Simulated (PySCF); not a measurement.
**C₃H₈N₂O₂Si: runs on many settings**

Which settings matter for C₃H₈N₂O₂Si (`CO[Si@@H](N)OCC#N`)?

Programs: PySCF 2.14.0, with density-fitted response routines of our own. Each step states its level of theory. These are calculated values for one molecule, in the gas phase or a continuum, unless marked as measured. Atoms count from 0, in the outputs and in this text.

### 1 Starting geometry

16 atoms, charge 0, multiplicity 1; geometry from: GFN2-xTB.

Bonds of the start (Å): C0–O1 1.40, O1–Si2 1.62, Si2–N3 1.72, Si2–O4 1.64, O4–C5 1.40, C5–C6 1.45, C6–N7 1.14, C0–H8 1.09, C0–H9 1.09, C0–H10 1.09, Si2–H11 1.46, N3–H12 1.01, N3–H13 1.01, C5–H14 1.10, C5–H15 1.10.

### 2 NMR shieldings: PBE0/pcSseg-1

What the job is given:

```
{"job": {"kind": "nmr", "xc": "PBE0", "basis": "pcSseg-1"}, "charge": 0, "multiplicity": 1}
C     -1.726762    -1.989544     0.442418
O     -1.731201    -0.661850    -0.003842
Si    -0.496134     0.227587    -0.549855
N     -0.966612     1.869805    -0.763749
O      0.629436     0.160404     0.635618
C      1.850249     0.837655     0.643716
C      2.876958     0.090124    -0.055038
N      3.666265    -0.524496    -0.607041
H     -0.919423    -2.157030     1.156492
H     -1.601504    -2.672625    -0.400726
H     -2.686333    -2.181625     0.923631
H      0.041691    -0.231437    -1.824911
H     -1.265389     2.378114     0.055387
H     -1.596917     2.073573    -1.521086
H      1.756622     1.823115     0.168346
H      2.161455     0.967174     1.689229
```

Method: GIAO PBE0/pcSseg-1 NMR shielding, non-relativistic, gas phase.

Run with:

```bash
> OMP_NUM_THREADS=1 python probes_run.py task.json out
```

The driver reads the jobs from task.json and runs them one after another.

Output:

```text
coarse grid: 14144 points
cycle   1  E = -667.8027764026  dE =  1.166e+00  |g| = 9.885e-01  |ddm| = 3.608e+00
cycle   2  E = -667.4869424169  dE =  3.158e-01  |g| = 1.614e+00  |ddm| = 1.890e+00
cycle   3  E = -667.9717806957  dE = -4.848e-01  |g| = 2.548e-01  |ddm| = 1.291e+00
cycle   4  E = -667.9832066462  dE = -1.143e-02  |g| = 1.044e-01  |ddm| = 2.029e-01
cycle   5  E = -667.9853668186  dE = -2.160e-03  |g| = 2.294e-02  |ddm| = 8.153e-02
cycle   6  E = -667.9854631574  dE = -9.634e-05  |g| = 7.123e-03  |ddm| = 1.898e-02
cycle   7  E = -667.9854729925  dE = -9.835e-06  |g| = 1.246e-03  |ddm| = 5.193e-03
final grid: 132928 points
cycle   8  E = -668.0488565811  dE = -1.546e-05  |g| = 1.353e-02  |ddm| = 2.141e-02
cycle   9  E = -668.0488183443  dE =  3.824e-05  |g| = 1.996e-02  |ddm| = 1.914e-02
cycle  10  E = -668.0488892249  dE = -7.088e-05  |g| = 1.451e-03  |ddm| = 1.235e-02
cycle  11  E = -668.0488896638  dE = -4.389e-07  |g| = 4.375e-04  |ddm| = 1.223e-03
cycle  12  E = -668.0488896951  dE = -3.127e-08  |g| = 2.143e-04  |ddm| = 3.957e-04
cycle  13  E = -668.0488897045  dE = -9.421e-09  |g| = 3.373e-05  |ddm| = 1.420e-04
cycle  14  E = -668.0488897047  dE = -2.231e-10  |g| = 8.476e-06  |ddm| = 3.106e-05
converged SCF energy = -668.0488897047

GIAO shielding tensors (ppm)
atom      isotropic    diamagn.    paramagn.     s11        s22        s33       span
  0 C      134.817     243.819    -109.002    109.030    110.154    185.267     76.238
  1 O      297.211     399.157    -101.946    240.401    316.514    334.719     94.318
  2 Si     395.141     884.099    -488.958    362.292    405.124    418.007     55.716
  3 N      240.300     320.271     -79.971    214.111    232.666    274.123     60.012
  4 O      305.541     402.444     -96.903    274.444    307.471    334.706     60.262
  5 C      136.856     240.917    -104.061    113.721    119.844    177.002     63.280
  6 C       65.018     261.364    -196.346    -51.841    -47.575    294.471    346.313
  7 N      -40.842     339.539    -380.381   -204.333   -195.244    277.051    481.384
  8 H       27.766      30.920      -3.153     22.719     26.863     33.717     10.998
  9 H       27.841      29.381      -1.540     23.746     25.330     34.446     10.700
 10 H       27.822      28.083      -0.261     23.365     25.529     34.573     11.208
 11 H       27.029      33.091      -6.062     24.047     24.844     32.196      8.149
 12 H       31.201      32.441      -1.239     24.904     26.740     41.960     17.055
 13 H       31.077      30.990       0.088     24.684     26.320     42.227     17.543
 14 H       26.958      27.396      -0.437     21.995     27.663     31.216      9.221
 15 H       27.132      25.665       1.467     21.977     26.395     33.024     11.047
```

Wall time 34 s (1 thread of Arm Neoverse V1, shared host); peak memory 0.82 GiB.

The references, computed at this level on geometries of the same kind, shield at (ppm): 1H TMS 31.72, 13C TMS 186.9, 29Si TMS 349.2, 15N NH3 267.7, 17O H2O 336.1. Their shielding less the atom's gives the shift. The references are single molecules in the gas phase, so shifts against H2O, NH3, PH3, H3PO4 or CFCl3 are not on the usual liquid scales and can be off by tens of ppm. Atoms listed in one row are averaged.

```tsv
atoms	environment	σ (ppm)	δ (ppm)	δ scaled to CDCl3
C6	nitrile carbon	65.0	121.9	117.1
C0	methyl carbon bonded to O	134.8	52.1	48.9
C5	sp3 CH2 bonded to O, α to a nitrile	136.9	50.1	47.0
H14	hydrogen on an sp3 CH2 bonded to O, α to a nitrile	26.96	4.76	4.59
H11	hydrogen on a silicon bonded to N, 2 O	27.03	4.69	–
H15	hydrogen on an sp3 CH2 bonded to O, α to a nitrile	27.13	4.58	4.43
H8, H9, H10	hydrogen on a methyl carbon bonded to O	27.81	3.91	3.79
H12, H13	hydrogen on a nitrogen bonded to Si	31.14	0.58	–
O1	oxygen bonded to C, Si	297.2	38.9	–
O4	oxygen bonded to C, Si	305.5	30.5	–
Si2	silicon bonded to N, 2 O, H	395.1	-46.0	–
N7	nitrile nitrogen	-40.8	308.6	–
N3	nitrogen bonded to Si, 2 H	240.3	27.4	–
```

The scaled column applies a straight-line fit of computed shieldings to shifts measured in CDCl3 (root-mean-square error 0.16 ppm for H, 1.9 ppm for C).

Charges from the same density, by scheme (e):

```tsv
atoms	Mulliken	IAO	Hirshfeld	ESP fit
C0	0.00	-0.20	-0.03	-0.06
O1	-0.62	-0.65	-0.24	-0.49
Si2	1.09	1.40	0.48	1.01
N3	-0.64	-0.86	-0.32	-1.10
O4	-0.64	-0.64	-0.22	-0.35
C5	0.14	-0.08	0.04	-0.11
C6	0.02	0.13	0.08	0.36
N7	-0.24	-0.23	-0.22	-0.45
```

Mayer bond orders: C0–O1 0.88, O1–Si2 1.04, Si2–N3 1.06, Si2–O4 0.91, O4–C5 0.92, C5–C6 0.99, C6–N7 3.05.

Orbitals, density, ELF and potential are computed afterwards from the orbital file.

Frontier orbitals at PBE0/pcSseg-1, with the share of their density that lies nearest to each atom:

```tsv
orbital	energy (eV)	lies on
HOMO	-8.05	N3 71 %; H12, H13 about 9 % each
LUMO	0.25	N7 30 %; C6 26 %; O4 12 %
```

ELF in a plane through or near 6 of the atoms.

Ten even steps from ' ' (0.00) to '@' (1.00):
```
                                                        
                                                        
                                                        
                                                        
                    ..::++##++::                        
                    ::++%%@@@@**::..                    
                    ::==**####++::                      
            --@@%%..    ..--==--....====::              
            %%@@@@@@..  ::::....==##%%%%==              
            ==@@@@%%==++%%%%--::##%%%%**....--::        
              --..%%++##--**++..--++**==**@@@@@@--      
              ==**--==##%%%%++    --**::##@@@@@@==      
          ..::--====....****::  ++@@@@@@++%%@@##..      
          ..::----..      ..    @@@@@@@@--              
            ........            ++@@@@**                
                                                        
                                                        
                                                        
                                                        
                                                        
```
The map spans 12.1 Å across and 11.1 Å up, centred on the molecule. Atoms in the plane (x, y in Å): O4 (-0.6, -0.4), C5 (-2.0, -0.4), H8 (1.9, -1.7), H10 (3.4, -0.8), H12 (-0.1, 2.6), H14 (-2.4, 0.6).

On the surface of density 0.002 e/bohr³ the electrostatic potential runs from -1.71 V near N7 to 1.65 V near H13.

### 3 TDDFT and polarisability: PBE0/def2-SVPD

The job, as its differences from that of step 2:

```diff
@@ -1,2 +1,2 @@
-{"job": {"kind": "nmr", "xc": "PBE0", "basis": "pcSseg-1"}, "charge": 0, "multiplicity": 1}
+{"job": {"kind": "uv", "xc": "PBE0", "basis": "def2-SVPD", "nstates": 6, "ntriplets": 2}, "charge": 0, "multiplicity": 1}
 C     -1.726762    -1.989544     0.442418
```

Level: TDDFT PBE0/def2-SVPD, vertical, gas phase, core orbitals frozen in the response.

Output:

```text
coarse grid: 14144 points
cycle   1  E = -667.4835648416  dE =  1.105e+00  |g| = 9.374e-01  |ddm| = 5.801e+00
cycle   2  E = -667.1565786353  dE =  3.270e-01  |g| = 1.581e+00  |ddm| = 3.157e+00
cycle   3  E = -667.6466066648  dE = -4.900e-01  |g| = 2.302e-01  |ddm| = 1.892e+00
cycle   4  E = -667.6557580448  dE = -9.151e-03  |g| = 1.048e-01  |ddm| = 3.389e-01
cycle   5  E = -667.6580144101  dE = -2.256e-03  |g| = 2.254e-02  |ddm| = 1.333e-01
cycle   6  E = -667.6581174639  dE = -1.031e-04  |g| = 6.855e-03  |ddm| = 4.718e-02
cycle   7  E = -667.6581271458  dE = -9.682e-06  |g| = 1.191e-03  |ddm| = 1.120e-02
final grid: 132928 points
cycle   8  E = -667.7506517063  dE = -1.837e-05  |g| = 1.247e-02  |ddm| = 9.639e-02
cycle   9  E = -667.7506153717  dE =  3.633e-05  |g| = 1.863e-02  |ddm| = 3.627e-02
cycle  10  E = -667.7506818165  dE = -6.644e-05  |g| = 1.418e-03  |ddm| = 2.295e-02
cycle  11  E = -667.7506822709  dE = -4.545e-07  |g| = 3.824e-04  |ddm| = 1.748e-03
cycle  12  E = -667.7506822950  dE = -2.405e-08  |g| = 1.993e-04  |ddm| = 6.465e-04
cycle  13  E = -667.7506823032  dE = -8.268e-09  |g| = 3.470e-05  |ddm| = 2.355e-04
cycle  14  E = -667.7506823035  dE = -2.601e-10  |g| = 9.819e-06  |ddm| = 1.063e-04
converged SCF energy = -667.7506823035

Static polarisability (au): isotropic 77.886, principal 68.095 78.360 87.204

Singlet excitations
state   eV       nm        f      main configurations
  1   7.0409    176.1   0.04368   H->L 0.71, H->L+1 0.24
  2   7.3710    168.2   0.00816   H->L+1 0.24, H-4->L 0.23, H-3->L 0.15
  3   7.4206    167.1   0.00567   H->L+1 0.39, H->L 0.21, H-1->L 0.12
  4   7.6260    162.6   0.01140   H-1->L 0.69, H-4->L 0.12
  5   7.7419    160.1   0.00996   H-2->L 0.49, H-4->L 0.23, H-3->L 0.14
  6   7.9426    156.1   0.00661   H-1->L+1 0.52, H->L+2 0.33

Triplet excitations (Tamm-Dancoff, eV): 6.3211 6.7093
```

Wall time 55 s (1 thread of Arm Neoverse V1, shared host); peak memory 0.96 GiB.

Frontier orbitals and where they lie:

```tsv
orbital	eV	atoms
HOMO−3	-9.32	O4 27 %, O1 19 %, N7 12 %
HOMO−2	-9.03	O1 34 %, O4 18 %, C0 11 %
HOMO−1	-8.52	O1 52 %, C0 14 %, Si2 9 %
HOMO	-8.18	N3 71 %, Si2 8 %, H13 7 %
LUMO	0.02	N7 21 %, C6 18 %, C5 14 %
LUMO+1	0.48	Si2 16 %, H12 10 %, C6 10 %
LUMO+2	0.68	C6 25 %, C5 16 %, N7 16 %
```

With each of the 6 states as a Gaussian band of 0.4 eV half-width at 1/e, the curve within the window shown has maxima at 173 nm (ε 2,200) L/(mol cm). Beyond the last state computed it falls off for lack of states. The curve at chosen wavelengths:

```tsv
nm	ε (L/mol/cm)
150	286
152	477
153	591
155	838
157	1085
158	1201
160	1403
162	1568
163	1640
165	1776
167	1911
168	1979
170	2102
172	2181
174	2181
175	2144
177	1991
179	1747
180	1602
182	1288
184	979
185	835
187	585
189	388
190	311
192	192
```

Leading natural transition orbitals of singlet state 1: the hole lies on N3 70 %; H12, H13 about 9 % each; the particle on H12, H13 about 22 % each; H14 9 %; N7 8 %.

Ground-state properties from the same run:

```tsv
property	computed
dipole moment (D)	3.77
polarisability (Å³)	11.54
HOMO–LUMO gap (eV)	8.20
−ε(HOMO) (eV)	8.18
```

### 4 NMR shieldings: BHandHLYP/pcSseg-0 in tetrahydrofuran

The job, as its differences from that of step 3:

```diff
@@ -1,2 +1,2 @@
-{"job": {"kind": "uv", "xc": "PBE0", "basis": "def2-SVPD", "nstates": 6, "ntriplets": 2}, "charge": 0, "multiplicity": 1}
+{"job": {"kind": "nmr", "xc": "BHandHLYP", "basis": "pcSseg-0", "solvent": "tetrahydrofuran", "pop": false}, "charge": 0, "multiplicity": 1}
 C     -1.726762    -1.989544     0.442418
```

Method: GIAO BHandHLYP/pcSseg-0 NMR shielding, non-relativistic, IEF-PCM tetrahydrofuran.

Output:

```text
coarse grid: 14144 points
cycle   1  E = -667.0558901489  dE =  1.271e+00  |g| = 8.743e-01  |ddm| = 4.163e+00
cycle   2  E = -667.0073421622  dE =  4.855e-02  |g| = 1.038e+00  |ddm| = 2.456e+00
cycle   3  E = -667.2048654759  dE = -1.975e-01  |g| = 1.390e-01  |ddm| = 1.258e+00
cycle   4  E = -667.2082313029  dE = -3.366e-03  |g| = 6.289e-02  |ddm| = 1.954e-01
cycle   5  E = -667.2090145948  dE = -7.833e-04  |g| = 7.230e-03  |ddm| = 7.490e-02
cycle   6  E = -667.2090254243  dE = -1.083e-05  |g| = 2.921e-03  |ddm| = 1.068e-02
cycle   7  E = -667.2090272967  dE = -1.872e-06  |g| = 6.190e-04  |ddm| = 4.386e-03
final grid: 132928 points
cycle   8  E = -667.1957410329  dE = -8.734e-06  |g| = 2.315e-03  |ddm| = 1.277e-02
cycle   9  E = -667.1957412520  dE = -2.191e-07  |g| = 2.303e-03  |ddm| = 4.471e-03
cycle  10  E = -667.1957423194  dE = -1.067e-06  |g| = 4.537e-04  |ddm| = 2.496e-03
cycle  11  E = -667.1957423590  dE = -3.962e-08  |g| = 1.793e-04  |ddm| = 5.911e-04
cycle  12  E = -667.1957423657  dE = -6.654e-09  |g| = 4.781e-05  |ddm| = 3.060e-04
cycle  13  E = -667.1957423662  dE = -5.441e-10  |g| = 8.469e-06  |ddm| = 5.706e-05
converged SCF energy = -667.1957423662

GIAO shielding tensors (ppm)
atom      isotropic    diamagn.    paramagn.     s11        s22        s33       span
  0 C      142.660     242.868    -100.208    116.391    119.422    192.167     75.776
  1 O      339.170     411.526     -72.356    272.885    366.442    378.183    105.298
  2 Si     407.974     876.653    -468.679    365.974    425.224    432.724     66.750
  3 N      259.435     329.614     -70.179    225.713    260.984    291.607     65.894
  4 O      354.547     410.561     -56.014    315.574    359.355    388.711     73.137
  5 C      143.660     223.945     -80.286    117.846    129.405    183.728     65.882
  6 C       58.498     287.310    -228.812    -63.162    -61.087    299.743    362.904
  7 N      -39.675     321.254    -360.928   -208.924   -191.261    281.162    490.086
  8 H       29.401      29.293       0.108     23.649     28.564     35.990     12.341
  9 H       29.403      28.832       0.571     25.015     26.719     36.474     11.459
 10 H       28.995      28.266       0.730     23.805     26.796     36.385     12.580
 11 H       28.405      31.897      -3.492     24.556     25.530     35.128     10.572
 12 H       33.196      32.397       0.799     26.247     28.239     45.102     18.854
 13 H       33.111      31.871       1.239     25.969     28.021     45.343     19.374
 14 H       28.412      25.026       3.387     22.727     29.148     33.362     10.635
 15 H       27.961      24.194       3.768     21.970     27.259     34.656     12.686
```

Wall time 8.8 s (1 thread of Arm Neoverse V1, shared host); peak memory 0.61 GiB.

Key values: σ C6 58.5, C0 142.7, C5 143.7, O1 339.2, H15 27.96, H11 28.41 ppm.

### 5 TDDFT and polarisability: wB97X/MINI

The job, as its differences from that of step 4:

```diff
@@ -1,2 +1,2 @@
-{"job": {"kind": "nmr", "xc": "BHandHLYP", "basis": "pcSseg-0", "solvent": "tetrahydrofuran", "pop": false}, "charge": 0, "multiplicity": 1}
+{"job": {"kind": "uv", "xc": "wB97X", "basis": "MINI", "nstates": 12, "ntriplets": 5, "tda": true, "grid": 1}, "charge": 0, "multiplicity": 1}
 C     -1.726762    -1.989544     0.442418
```

With the program's defaults for keys left out, this is: TDA wB97X/MINI, vertical, gas phase, core orbitals frozen in the response.

Output:

```text
final grid: 62328 points
cycle   1  E = -663.7825631777  dE =  1.766e+00  |g| = 8.439e-01  |ddm| = 5.959e+00
cycle   2  E = -663.8466059441  dE = -6.404e-02  |g| = 8.037e-01  |ddm| = 2.282e+00
cycle   3  E = -664.0181527968  dE = -1.715e-01  |g| = 1.352e-01  |ddm| = 1.091e+00
cycle   4  E = -664.0233128247  dE = -5.160e-03  |g| = 3.501e-02  |ddm| = 1.992e-01
cycle   5  E = -664.0236947347  dE = -3.819e-04  |g| = 5.157e-03  |ddm| = 6.292e-02
cycle   6  E = -664.0237039823  dE = -9.248e-06  |g| = 1.611e-03  |ddm| = 1.183e-02
cycle   7  E = -664.0237051145  dE = -1.132e-06  |g| = 2.282e-04  |ddm| = 4.289e-03
cycle   8  E = -664.0237051546  dE = -4.009e-08  |g| = 4.789e-05  |ddm| = 9.732e-04
cycle   9  E = -664.0237051564  dE = -1.764e-09  |g| = 2.065e-05  |ddm| = 1.459e-04
cycle  10  E = -664.0237051567  dE = -3.381e-10  |g| = 7.162e-06  |ddm| = 6.557e-05
converged SCF energy = -664.0237051567

Static polarisability (au): isotropic 45.173, principal 39.062 45.779 50.678

Singlet excitations
state   eV       nm        f      main configurations
  1   7.9346    156.3   0.00692   H-3->L 0.69, H-2->L 0.17
  2   7.9759    155.4   0.00110   H-4->L 0.54, H-6->L 0.16, H-1->L 0.12
  3   8.5351    145.3   0.00084   H-3->L+1 0.26, H-7->L+1 0.17, H-2->L+1 0.09
  4   8.7252    142.1   0.00157   H-6->L 0.27, H-3->L+1 0.23, H->L 0.19
  5   8.8068    140.8   0.02092   H-7->L 0.22, H-6->L+1 0.20, H-4->L+1 0.20
  6   8.9518    138.5   0.00176   H->L 0.56, H-1->L 0.09
  7   9.1410    135.6   0.00071   H-7->L+1 0.23, H-6->L+1 0.16, H-5->L+1 0.14
  8   9.2600    133.9   0.00491   H-1->L 0.28, H-4->L 0.17, H-1->L+2 0.10
  9   9.4592    131.1   0.02060   H-4->L+1 0.29, H->L+1 0.19, H-1->L+1 0.15
 10   9.5255    130.2   0.03263   H-5->L 0.61, H-1->L+2 0.14
 11   9.5548    129.8   0.02347   H-1->L+2 0.18, H->L+2 0.13, H-2->L 0.12
 12   9.6549    128.4   0.01864   H->L+3 0.14, H-4->L+1 0.12, H->L+2 0.11

Triplet excitations (Tamm-Dancoff, eV): 6.7766 7.0449 7.3658 7.4799 7.5133
```

It took 6.2 s on 1 thread of Arm Neoverse V1, shared host.

This run: HOMO -10.94 eV, LUMO 1.66 eV; lowest singlet 7.93 eV.

(Continued in part 2 of 2.)
